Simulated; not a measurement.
## CH6B2Si, SMILES CB1B[SiH2]1: a polarisability from point charges, step by step

Computed with the program's Python interface.

Interactive session:
```pycon
>>> import dft
>>> import numpy as np
>>> GEOMETRY = '''
... C    -1.07090    0.79510   -1.05680
... B    -0.16090   -0.01870   -0.14740
... B     0.38460   -1.60880    0.39240
... Si    1.26420   -0.06950    1.13890
... H    -0.93230    1.91260   -0.91130
... H    -0.92200    0.61370   -2.13420
... H    -2.14750    0.60260   -0.81960
... H     0.39260   -2.77110    0.34140
... H     0.74160    0.25610    2.54670
... H     2.53370    0.23680    0.65290
... '''
>>> ch6b2si = dft.Crystal.molecule()
>>> for line in GEOMETRY.strip().splitlines():
...     symbol, *xyz = line.split()
...     ch6b2si = ch6b2si.atom(symbol, [float(v) for v in xyz])
...
>>> setup = ch6b2si.calculation().basis(gaussian='def2-SVPD').functional('pbe0').forces()
>>> # charges +q and -q at -R and +R make a nearly even field 2 k q / R^2 at the centre
>>> centre = np.mean([site.position_ang for site in ch6b2si.cartesian_sites], axis=0)
>>> field = 2 * 14.399645 * 2.0 / 30.0 ** 2
>>> def dipole(axis, sign):
...     arm = 30.0 * np.eye(3)[axis]
...     pair = [{'charge': sign * 2.0, 'position_ang': (centre - arm).tolist()}, {'charge': -sign * 2.0, 'position_ang': (centre + arm).tolist()}]
...     deck = setup.input().set(dft.key.basis.gaussian.point_charges, pair)
...     return np.array(dft.Session.from_dict(deck).plan().execute().report['charge_distribution']['dipole_moment_e_ang'])
...
>>> print(f'field {field:.4f} V/A')
field 0.0640 V/A
>>> alpha = np.array([(dipole(axis, 1) - dipole(axis, -1)) / (2 * field) * 14.399645 for axis in range(3)])
>>> print('polarisability tensor (A^3)')
polarisability tensor (A^3)
>>> print(np.array2string(alpha, precision=3, suppress_small=True))
[[10.799 -0.15   2.234]
 [-0.153 11.06  -0.121]
 [ 2.236 -0.114 10.726]]
>>> print(f'mean {np.trace(alpha) / 3:.3f} A^3 = {np.trace(alpha) / 3 / 0.14818471:.2f} bohr^3')
mean 10.862 A^3 = 73.30 bohr^3
```

Notes:
- These settings explore the input space; basis and method may be short of convergence.
- The geometry is a force-field or estimated start, not a minimum of this method, and the basis set is short of its limit. The field of two point charges is only nearly even.
- Timing: 28 s on 1 thread of AMD EPYC 7B13 (Zen 3), with other jobs on the host, peak memory 0.32 GiB.
